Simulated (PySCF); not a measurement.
# VBr₂: ligand-field states, part 2 of 2

PySCF 2.14.0. Atoms count from 0. The steps go on from the part before.

### Step 5. Ligand-field states: state-averaged CASSCF (bond angle at 150°)

The job: settings as JSON, then the geometry in Å.

```
{"job": {"kind": "lf", "basis": {"metal": "x2c-TZVPall", "ligand": "x2c-SVPall"}, "nevpt": true, "reuse": true}, "charge": 0, "metal": "V", "open_shell": "d3"}
V      0.000000     0.000000     0.000000
Br     0.623754     0.000000     2.327881
Br     0.623754     0.000000    -2.327881
```

Method: state-averaged CASSCF of the metal d shell, SC-NEVPT2 on the averaged canonical orbitals, state-interaction spin-orbit coupling.

Standard output:

```text
basis functions 112, electrons 93, active (3e, 5o)
start from the orbitals of the previous structure
stage 1: DIIS on the effective Fock matrix, level shift 0.30
cycle   1  E = -6155.7618482731  dE = -6.156e+03  max|g| = 1.433e+00
cycle   2  E = -6156.1729636540  dE = -4.111e-01  max|g| = 3.332e-01
cycle   3  E = -6156.2106319489  dE = -3.767e-02  max|g| = 1.199e-01
cycle   4  E = -6156.2157091970  dE = -5.077e-03  max|g| = 5.590e-02
cycle   5  E = -6156.2184565363  dE = -2.747e-03  max|g| = 3.127e-02
cycle   6  E = -6156.2192283634  dE = -7.718e-04  max|g| = 1.751e-02
cycle   7  E = -6156.2193764916  dE = -1.481e-04  max|g| = 1.124e-02
cycle   8  E = -6156.2194812293  dE = -1.047e-04  max|g| = 9.902e-03
cycle   9  E = -6156.2195339405  dE = -5.271e-05  max|g| = 7.662e-03
cycle  10  E = -6156.2195472000  dE = -1.326e-05  max|g| = 6.756e-03
cycle  11  E = -6156.2195538840  dE = -6.684e-06  max|g| = 7.353e-03
cycle  12  E = -6156.2195531564  dE =  7.276e-07  max|g| = 7.475e-03
cycle  13  E = -6156.2195558705  dE = -2.714e-06  max|g| = 7.435e-03
cycle  14  E = -6156.2195584454  dE = -2.575e-06  max|g| = 7.148e-03
cycle  15  E = -6156.2195701040  dE = -1.166e-05  max|g| = 6.243e-03
cycle  16  E = -6156.2195743628  dE = -4.259e-06  max|g| = 5.821e-03
cycle  17  E = -6156.2195797603  dE = -5.397e-06  max|g| = 4.948e-03
cycle  18  E = -6156.2195799244  dE = -1.642e-07  max|g| = 5.272e-03
cycle  19  E = -6156.2195820022  dE = -2.078e-06  max|g| = 5.184e-03
cycle  20  E = -6156.2195843912  dE = -2.389e-06  max|g| = 4.689e-03
cycle  21  E = -6156.2195868757  dE = -2.484e-06  max|g| = 4.187e-03
cycle  22  E = -6156.2195875559  dE = -6.802e-07  max|g| = 4.612e-03
cycle  23  E = -6156.2195914398  dE = -3.884e-06  max|g| = 3.970e-03
cycle  24  E = -6156.2195939860  dE = -2.546e-06  max|g| = 3.361e-03
cycle  25  E = -6156.2195940333  dE = -4.735e-08  max|g| = 3.472e-03
cycle  26  E = -6156.2195942922  dE = -2.589e-07  max|g| = 3.165e-03
stage 2: quasi-Newton rotations from the point of smallest gradient
cycle  28  E = -6156.2196001793  dE = -5.887e-06  max|g| = 6.603e-04
cycle  29  E = -6156.2196007991  dE = -6.198e-07  max|g| = 4.043e-04
cycle  30  E = -6156.2196009129  dE = -1.138e-07  max|g| = 7.680e-05
cycle  31  E = -6156.2196009216  dE = -8.714e-09  max|g| = 1.738e-05
cycle  32  E = -6156.2196009225  dE = -8.440e-10  max|g| = 6.183e-06
converged average energy = -6156.2196009225

 mult deg   label        CASSCF/cm-1   NEVPT2/cm-1
   4   1   4B2                 0.0           0.0
   4   1   4B1               606.1        1810.1
   4   1   4A2               950.3        2078.9
   4   1   4B1              2892.3        3509.6
   4   1   4A2              2902.6        3523.4
   4   1   4B2              2797.3        5060.2
   4   1   4A1              2797.8        5064.3
   4   1   4B1             13119.1       11723.1
   4   1   4A2             13667.8       12386.6
   2   1   2B2             14376.6       13107.5
   2   1   2A1             14376.6       13107.5
   2   1   2A1             14785.2       13753.3
   2   1   2B2             14789.0       13767.0
   2   1   2A2             14290.5       13785.8
   2   1   2B1             14290.8       13786.4
   2   1   2A1             15536.4       14593.0
   2   1   2A2             15408.4       14878.0
   2   1   2B1             15640.7       15216.6
   2   1   2A2             17109.5       15754.4
   2   1   2B1             17361.7       16022.8
   2   1   2B1             15920.7       16180.9
   2   1   2A2             15920.3       16181.7
   2   1   2B2             18908.5       16583.9
   4   1   4B2             19418.1       17948.8
   2   1   2A1             20984.2       18925.2
   2   1   2B1             19655.2       18936.9
   2   1   2A2             19673.0       18958.3
   2   1   2B2             18790.8       19088.2
   2   1   2A1             18791.7       19090.8
   2   1   2A1             20786.4       19477.2
   2   1   2B2             20791.3       19629.7
   2   1   2B2             21404.5       19903.1
   2   1   2B1             21147.2       20152.9
   2   1   2A1             21726.7       20258.7
   2   1   2A2             21387.2       20313.5
   2   1   2B1             22749.2       20748.4
   2   1   2A2             23154.8       21426.3
   2   1   2B2             22318.8       22151.8
   2   1   2A2             31768.6       28200.8
   2   1   2B1             31768.9       28201.4
   2   1   2A1             33305.6       29909.3
   2   1   2B2             33302.3       29919.2
   2   1   2B2             33711.9       30424.5
   2   1   2B1             34333.3       31131.9
   2   1   2A2             34400.2       31202.5
   2   1   2A1             48266.5       41475.6
   2   1   2B2             48306.6       41542.2
   2   1   2A2             51054.5       43793.2
   2   1   2B1             51808.0       44578.2
   2   1   2A1             54022.9       47093.5

spin-orbit levels / cm-1
      0.00  x2  4B2 0.99
     18.17  x2  4B2 0.99
   1814.62  x2  4B1 0.93 4A2 0.07
   1841.72  x2  4B1 0.97
   2111.16  x2  4A2 0.98
   2132.57  x2  4A2 0.92 4B1 0.07
   3255.71  x2  4B1 0.51 4A2 0.49
   3442.74  x2  4B1 0.53 4A2 0.46
   3632.80  x2  4A2 0.53 4B1 0.46
   3824.56  x2  4A2 0.51 4B1 0.49
   4929.26  x2  4B2 0.51 4A1 0.49
   5045.08  x2  4B2 0.52 4A1 0.48
   5155.20  x2  4A1 0.52 4B2 0.48
   5259.52  x2  4A1 0.50 4B2 0.49
  11735.04  x2  4B1 0.99
  11739.72  x2  4B1 0.99
  12401.17  x2  4A2 0.99
  12420.17  x2  4A2 0.98
  13075.73  x2  2A1 0.48 2B2 0.48
  13157.43  x2  2B2 0.50 2A1 0.50
  13675.35  x2  2A2 0.27 2A1 0.27 2B1 0.27
  13766.45  x2  2B2 0.50 2A1 0.48
  13880.36  x2  2A2 0.49 2B1 0.46
  13906.68  x2  2B2 0.29 2A1 0.25 2B1 0.24
  14596.24  x2  2A1 0.95 2A2 0.04
  14915.20  x2  2A2 0.95 2A1 0.04
  15252.36  x2  2B1 0.98
  15670.07  x2  2A2 0.76 2B1 0.22
  16107.44  x2  2B1 0.50 2A2 0.50
  16178.44  x2  2B1 0.76 2A2 0.23
```

Run time: 8.9 s. Hardware: 1 thread of Intel Xeon 6975P-C, shared host; peak memory 0.28 GiB.

Key values:

```
             quantity     value
spin-orbit constant ζ  157 cm⁻¹
```

Powder susceptibility:

```
T (K)  χT (cm³ K/mol)  μ(eff)
    2           0.964    2.78
   20           1.440    3.39
  100           1.627    3.61
  300           1.808    3.80
```

### Step 6. Ligand-field states: state-averaged CASSCF (bond angle at 135°)

The job: settings as JSON, then the geometry in Å.

```
{"job": {"kind": "lf", "basis": {"metal": "x2c-TZVPall", "ligand": "x2c-SVPall"}, "nevpt": true, "reuse": true}, "charge": 0, "metal": "V", "open_shell": "d3"}
V      0.000000     0.000000     0.000000
Br     0.922267     0.000000     2.226550
Br     0.922267     0.000000    -2.226550
```

Level: state-averaged CASSCF of the metal d shell, SC-NEVPT2 on the averaged canonical orbitals, state-interaction spin-orbit coupling.

Standard output:

```text
basis functions 112, electrons 93, active (3e, 5o)
start from the orbitals of the previous structure
stage 1: DIIS on the effective Fock matrix, level shift 0.30
cycle   1  E = -6155.3780967484  dE = -6.155e+03  max|g| = 1.791e+00
cycle   2  E = -6156.1223180904  dE = -7.442e-01  max|g| = 3.982e-01
cycle   3  E = -6156.1950646195  dE = -7.275e-02  max|g| = 1.484e-01
cycle   4  E = -6156.2029118862  dE = -7.847e-03  max|g| = 1.046e-01
cycle   5  E = -6156.2088069086  dE = -5.895e-03  max|g| = 8.607e-02
cycle   6  E = -6156.2131841071  dE = -4.377e-03  max|g| = 2.455e-02
cycle   7  E = -6156.2140402236  dE = -8.561e-04  max|g| = 1.333e-02
cycle   8  E = -6156.2141864639  dE = -1.462e-04  max|g| = 7.690e-03
cycle   9  E = -6156.2142493685  dE = -6.290e-05  max|g| = 9.305e-03
cycle  10  E = -6156.2142564139  dE = -7.045e-06  max|g| = 1.129e-02
cycle  11  E = -6156.2142512455  dE =  5.168e-06  max|g| = 1.248e-02
cycle  12  E = -6156.2142405293  dE =  1.072e-05  max|g| = 1.392e-02
cycle  13  E = -6156.2142409377  dE = -4.084e-07  max|g| = 1.409e-02
cycle  14  E = -6156.2142408756  dE =  6.214e-08  max|g| = 1.424e-02
cycle  15  E = -6156.2142718869  dE = -3.101e-05  max|g| = 1.190e-02
cycle  16  E = -6156.2142856344  dE = -1.375e-05  max|g| = 1.066e-02
cycle  17  E = -6156.2142951848  dE = -9.550e-06  max|g| = 9.090e-03
cycle  18  E = -6156.2142926000  dE =  2.585e-06  max|g| = 9.182e-03
cycle  19  E = -6156.2142957135  dE = -3.114e-06  max|g| = 8.403e-03
cycle  20  E = -6156.2142969791  dE = -1.266e-06  max|g| = 7.287e-03
cycle  21  E = -6156.2142937608  dE =  3.218e-06  max|g| = 6.036e-03
cycle  22  E = -6156.2142840588  dE =  9.702e-06  max|g| = 6.471e-03
cycle  23  E = -6156.2142630232  dE =  2.104e-05  max|g| = 8.580e-03
cycle  24  E = -6156.2142168375  dE =  4.619e-05  max|g| = 1.109e-02
cycle  25  E = -6156.2141650310  dE =  5.181e-05  max|g| = 1.312e-02
cycle  26  E = -6156.2140440216  dE =  1.210e-04  max|g| = 1.714e-02
stage 2: quasi-Newton rotations from the point of smallest gradient
cycle  28  E = -6156.2143437802  dE = -5.002e-05  max|g| = 1.287e-03
cycle  29  E = -6156.2143487496  dE = -4.969e-06  max|g| = 8.389e-04
cycle  30  E = -6156.2143493769  dE = -6.272e-07  max|g| = 3.587e-04
cycle  31  E = -6156.2143494857  dE = -1.088e-07  max|g| = 6.507e-05
cycle  32  E = -6156.2143494926  dE = -6.865e-09  max|g| = 2.253e-05
cycle  33  E = -6156.2143494933  dE = -7.476e-10  max|g| = 4.142e-06
converged average energy = -6156.2143494933

 mult deg   label        CASSCF/cm-1   NEVPT2/cm-1
   4   1   4B2                 0.0           0.0
   4   1   4B1               621.6        1707.6
   4   1   4A2              1242.3        2170.0
   4   1   4B1              2979.8        3523.0
   4   1   4A2              3074.6        3644.0
   4   1   4B2              3226.0        5227.4
   4   1   4A1              3227.8        5247.1
   4   1   4B1             13131.3       11569.7
   4   1   4A2             14301.4       12968.0
   2   1   2A1             14382.9       13032.3
   2   1   2B2             14382.8       13032.7
   2   1   2A1             14858.4       13652.4
   2   1   2B2             14882.9       13715.5
   2   1   2A2             14483.0       13866.0
   2   1   2B1             14485.7       13871.6
   2   1   2A1             15591.6       14571.5
   2   1   2A2             15359.6       14637.7
   2   1   2B1             15812.4       15277.0
   2   1   2A2             17284.9       15742.4
   2   1   2A2             16331.6       16282.7
   2   1   2B1             16335.4       16286.0
   2   1   2B1             17861.0       16355.0
   2   1   2B2             18980.4       16582.7
   4   1   4B2             19512.0       17965.9
   2   1   2B2             18831.4       18811.1
   2   1   2A1             18844.8       18822.6
   2   1   2B1             19653.3       18848.9
   2   1   2A2             19772.5       18987.0
   2   1   2A1             20782.3       19125.0
   2   1   2A1             20971.1       19192.3
   2   1   2B2             20815.4       19873.0
   2   1   2B2             21496.3       19967.4
   2   1   2B1             21346.0       20269.4
   2   1   2A2             21743.3       20475.4
   2   1   2B1             22666.0       20530.2
   2   1   2A1             22400.5       20974.1
   2   1   2A2             23580.6       21985.8
   2   1   2B2             22959.3       22517.6
   2   1   2A2             32010.2       28329.0
   2   1   2B1             32013.3       28332.7
   2   1   2A1             33447.3       29890.9
   2   1   2B2             33442.2       29936.6
   2   1   2B2             33975.4       30594.2
   2   1   2B1             34344.4       31050.1
   2   1   2A2             34517.5       31223.9
   2   1   2A1             48354.7       41324.7
   2   1   2B2             48525.4       41603.4
   2   1   2A2             50866.1       43486.3
   2   1   2B1             52398.5       45105.9
   2   1   2A1             54184.7       47235.8

spin-orbit levels / cm-1
      0.00  x2  4B2 0.99
     18.01  x2  4B2 0.99
   1719.31  x2  4B1 0.97
   1741.86  x2  4B1 0.98
   2200.57  x2  4A2 0.99
   2212.42  x2  4A2 0.96 4B1 0.03
   3338.37  x2  4B1 0.61 4A2 0.39
   3497.82  x2  4B1 0.78 4A2 0.22
   3710.41  x2  4A2 0.78 4B1 0.22
   3877.69  x2  4A2 0.61 4B1 0.39
   5101.83  x2  4B2 0.53 4A1 0.47
   5218.31  x2  4B2 0.59 4A1 0.40
   5331.34  x2  4A1 0.59 4B2 0.41
   5435.95  x2  4A1 0.53 4B2 0.47
  11583.96  x2  4B1 1.00
  11589.33  x2  4B1 1.00
  12980.73  x2  4A2 0.99
  12995.79  x2  4A2 0.99
  13007.57  x2  2A1 0.49 2B2 0.48
  13080.33  x2  2B2 0.50 2A1 0.49
  13645.47  x2  2A1 0.87 2A2 0.08 2B1 0.05
  13700.73  x2  2B2 0.83 2B1 0.09 2A2 0.05
  13930.91  x2  2A2 0.48 2B1 0.26 2B2 0.15
  13959.53  x2  2B1 0.59 2A2 0.37
  14560.53  x2  2A1 0.79 2A2 0.20
  14692.72  x2  2A2 0.79 2A1 0.20
  15310.27  x2  2B1 0.99
  15712.51  x2  2A2 0.91 2B1 0.08
  16219.79  x2  2A2 0.51 2B1 0.49
  16420.14  x2  2B1 0.48 2A2 0.45 2B1 0.06
```

It took 9.1 s on 1 thread of Intel Xeon 6975P-C, shared host; peak memory 0.28 GiB.

In short:

```
             quantity     value
spin-orbit constant ζ  155 cm⁻¹
```

Powder susceptibility:

```
T (K)  χT (cm³ K/mol)  μ(eff)
    2           0.964    2.78
   20           1.445    3.40
  100           1.631    3.61
  300           1.811    3.81
```

### Step 7. Ligand-field states: state-averaged CASSCF (bond angle at 120°)

The job: settings as JSON, then the geometry in Å.

```
{"job": {"kind": "lf", "basis": {"metal": "x2c-TZVPall", "ligand": "x2c-SVPall"}, "nevpt": true, "reuse": true}, "charge": 0, "metal": "V", "open_shell": "d3"}
V      0.000000     0.000000     0.000000
Br     1.205000     0.000000     2.087121
Br     1.205000     0.000000    -2.087121
```

Method: state-averaged CASSCF of the metal d shell, SC-NEVPT2 on the averaged canonical orbitals, state-interaction spin-orbit coupling.

Standard output:

```text
basis functions 112, electrons 93, active (3e, 5o)
start from the orbitals of the previous structure
stage 1: DIIS on the effective Fock matrix, level shift 0.30
cycle   1  E = -6155.4297455129  dE = -6.155e+03  max|g| = 1.811e+00
cycle   2  E = -6156.1161697820  dE = -6.864e-01  max|g| = 3.846e-01
cycle   3  E = -6156.1865238277  dE = -7.035e-02  max|g| = 1.426e-01
cycle   4  E = -6156.1935479609  dE = -7.024e-03  max|g| = 1.073e-01
cycle   5  E = -6156.1989753971  dE = -5.427e-03  max|g| = 1.008e-01
cycle   6  E = -6156.2046541348  dE = -5.679e-03  max|g| = 3.618e-02
cycle   7  E = -6156.2058462210  dE = -1.192e-03  max|g| = 2.188e-02
cycle   8  E = -6156.2059365389  dE = -9.032e-05  max|g| = 2.378e-02
cycle   9  E = -6156.2059059506  dE =  3.059e-05  max|g| = 2.823e-02
cycle  10  E = -6156.2058243801  dE =  8.157e-05  max|g| = 3.163e-02
cycle  11  E = -6156.2057180274  dE =  1.064e-04  max|g| = 3.467e-02
cycle  12  E = -6156.2055586296  dE =  1.594e-04  max|g| = 3.848e-02
cycle  13  E = -6156.2052797642  dE =  2.789e-04  max|g| = 4.364e-02
cycle  14  E = -6156.2047754872  dE =  5.043e-04  max|g| = 5.101e-02
cycle  15  E = -6156.2039201910  dE =  8.553e-04  max|g| = 6.121e-02
stage 2: quasi-Newton rotations from the point of smallest gradient
cycle  17  E = -6156.2063213560  dE = -4.751e-04  max|g| = 5.749e-03
cycle  18  E = -6156.2064165362  dE = -9.518e-05  max|g| = 4.103e-03
cycle  19  E = -6156.2064270643  dE = -1.053e-05  max|g| = 1.497e-03
cycle  20  E = -6156.2064285767  dE = -1.512e-06  max|g| = 1.866e-04
cycle  21  E = -6156.2064286906  dE = -1.139e-07  max|g| = 7.830e-05
cycle  22  E = -6156.2064286978  dE = -7.120e-09  max|g| = 2.496e-05
cycle  23  E = -6156.2064286985  dE = -7.049e-10  max|g| = 3.903e-06
converged average energy = -6156.2064286985

 mult deg   label        CASSCF/cm-1   NEVPT2/cm-1
   4   1   4B2                 0.0           0.0
   4   1   4B1               599.1        1544.8
   4   1   4A2              1348.5        2050.3
   4   1   4B1              3044.2        3470.4
   4   1   4A2              3404.4        3913.6
   4   1   4B2              3721.1        5395.8
   4   1   4A1              3726.9        5451.9
   4   1   4B1             13184.2       11456.1
   2   1   2A1             14363.1       12919.4
   2   1   2B2             14363.0       12922.6
   2   1   2A1             14882.0       13513.7
   2   1   2B2             14970.6       13677.6
   4   1   4A2             15124.8       13724.8
   2   1   2A2             14651.6       13884.4
   2   1   2B1             14662.3       13907.9
   2   1   2A2             15238.0       14310.6
   2   1   2A1             15632.0       14541.9
   2   1   2B1             15909.3       15220.7
   2   1   2A2             17481.6       15734.2
   2   1   2A2             16784.7       16308.6
   2   1   2B1             16799.6       16351.4
   2   1   2B2             18975.2       16496.4
   2   1   2B1             18479.1       16745.3
   4   1   4B2             19532.5       17924.8
   2   1   2A1             18761.4       18243.3
   2   1   2B2             18701.1       18255.0
   2   1   2B1             19617.2       18709.3
   2   1   2A1             20772.3       18717.0
   2   1   2A2             19947.8       19075.0
   2   1   2A1             21094.6       19682.5
   2   1   2B2             21647.9       20032.7
   2   1   2B2             20935.9       20144.3
   2   1   2B1             22526.5       20366.3
   2   1   2B1             21634.9       20397.7
   2   1   2A2             22079.4       20576.5
   2   1   2A1             23262.8       21805.1
   2   1   2A2             24137.6       22690.3
   2   1   2B2             23778.9       23104.1
   2   1   2A2             32309.2       28511.4
   2   1   2B1             32321.1       28525.9
   2   1   2A1             33556.2       29796.8
   2   1   2B2             33558.2       29921.6
   2   1   2B2             34265.8       30785.3
   2   1   2B1             34322.8       30913.7
   2   1   2A2             34666.9       31247.4
   2   1   2A1             48381.4       41021.9
   2   1   2B2             48807.5       41698.6
   2   1   2A2             50677.8       43173.4
   2   1   2B1             53065.1       45732.8
   2   1   2A1             54468.2       47563.5

spin-orbit levels / cm-1
      0.00  x2  4B2 0.98
     18.64  x2  4B2 0.99
   1556.23  x2  4B1 0.97
   1581.77  x2  4B1 0.98
   2082.54  x2  4A2 0.99
   2090.07  x2  4A2 0.96 4B1 0.03
   3403.40  x2  4B1 0.84 4A2 0.15
   3480.00  x2  4B1 0.97
   3944.93  x2  4A2 0.96
   4035.55  x2  4A2 0.84 4B1 0.15
   5286.31  x2  4B2 0.58 4A1 0.41
   5399.43  x2  4B2 0.73 4A1 0.26
   5525.87  x2  4A1 0.73 4B2 0.26
   5626.44  x2  4A1 0.58 4B2 0.41
  11472.61  x2  4B1 1.00
  11478.28  x2  4B1 1.00
  12901.46  x2  2A1 0.51 2B2 0.47
  12968.19  x2  2B2 0.52 2A1 0.47
  13512.78  x2  2A1 0.93
  13672.41  x2  2B2 0.84 2B1 0.08 2A2 0.05
  13736.11  x2  4A2 0.98
  13754.91  x2  4A2 0.97
  13933.44  x2  2A2 0.65 2B1 0.19 2B2 0.09
  13989.46  x2  2B1 0.70 2A2 0.25
  14335.27  x2  2A2 0.94 2A1 0.04
  14569.77  x2  2A1 0.94 2A2 0.04
  15253.03  x2  2B1 0.98
  15732.25  x2  2A2 0.95
  16273.80  x2  2A2 0.61 2B1 0.38
  16458.33  x2  2B1 0.62 2A2 0.38
```

Run time: 8.4 s. Hardware: 1 thread of Intel Xeon 6975P-C, shared host; peak memory 0.28 GiB.

In short:

```
             quantity     value
spin-orbit constant ζ  153 cm⁻¹
```

Powder susceptibility:

```
T (K)  χT (cm³ K/mol)  μ(eff)
    2           0.947    2.75
   20           1.428    3.38
  100           1.624    3.60
  300           1.811    3.81
```

### Step 8. Ligand field across the series

From the NEVPT2 states (cm⁻¹; the spread is that of the fitted one-electron ligand-field levels):

```
step            setting  ground state    next state  orbital spread  Racah B    ζ  μ(eff), 300 K
   2           as given      4Sigmag-  4Pig at 1863            4510      692  159           3.80
   3  bond angle at 170           4B2   4B1 at 1858            4561      692  159           3.80
   4  bond angle at 160           4B2   4B1 at 1844            4708      693  158           3.80
   5  bond angle at 150           4B2   4B1 at 1810            4935      695  157           3.80
   6  bond angle at 135           4B2   4B1 at 1708            5381      699  155           3.81
   7  bond angle at 120           4B2   4B1 at 1545            5906      706  153           3.81
```

### Step 9. Summary of results

The summary covers parts 1 to 2.

| quantity | value |
| --- | --- |
| spin-orbit constant ζ (step 2, state-averaged CASSCF) | 159 cm⁻¹ |
| ground multiplicity, μ(eff) at 300 K (step 2, 2 donors at 2.41 Å) | 4, 3.80 μB |
| ground multiplicity, μ(eff) at 300 K (step 3, 2 donors at 2.41 Å) | 4, 3.80 μB |
| ground multiplicity, μ(eff) at 300 K (step 4, 2 donors at 2.41 Å) | 4, 3.80 μB |
| ground multiplicity, μ(eff) at 300 K (step 5, 2 donors at 2.41 Å) | 4, 3.80 μB |
| ground multiplicity, μ(eff) at 300 K (step 6, 2 donors at 2.41 Å) | 4, 3.81 μB |
| ground multiplicity, μ(eff) at 300 K (step 7, 2 donors at 2.41 Å) | 4, 3.81 μB |

In words: In step 2, χT goes from 0.95 at 2 K to 1.80 cm³ K/mol at 300 K, as higher levels fill or mix in. The spread of the ligand-field levels runs from 4510 cm⁻¹ (as given) to 5906 cm⁻¹ (bond angle at 120); μ(eff) at 300 K: 3.80 to 3.81 μB.
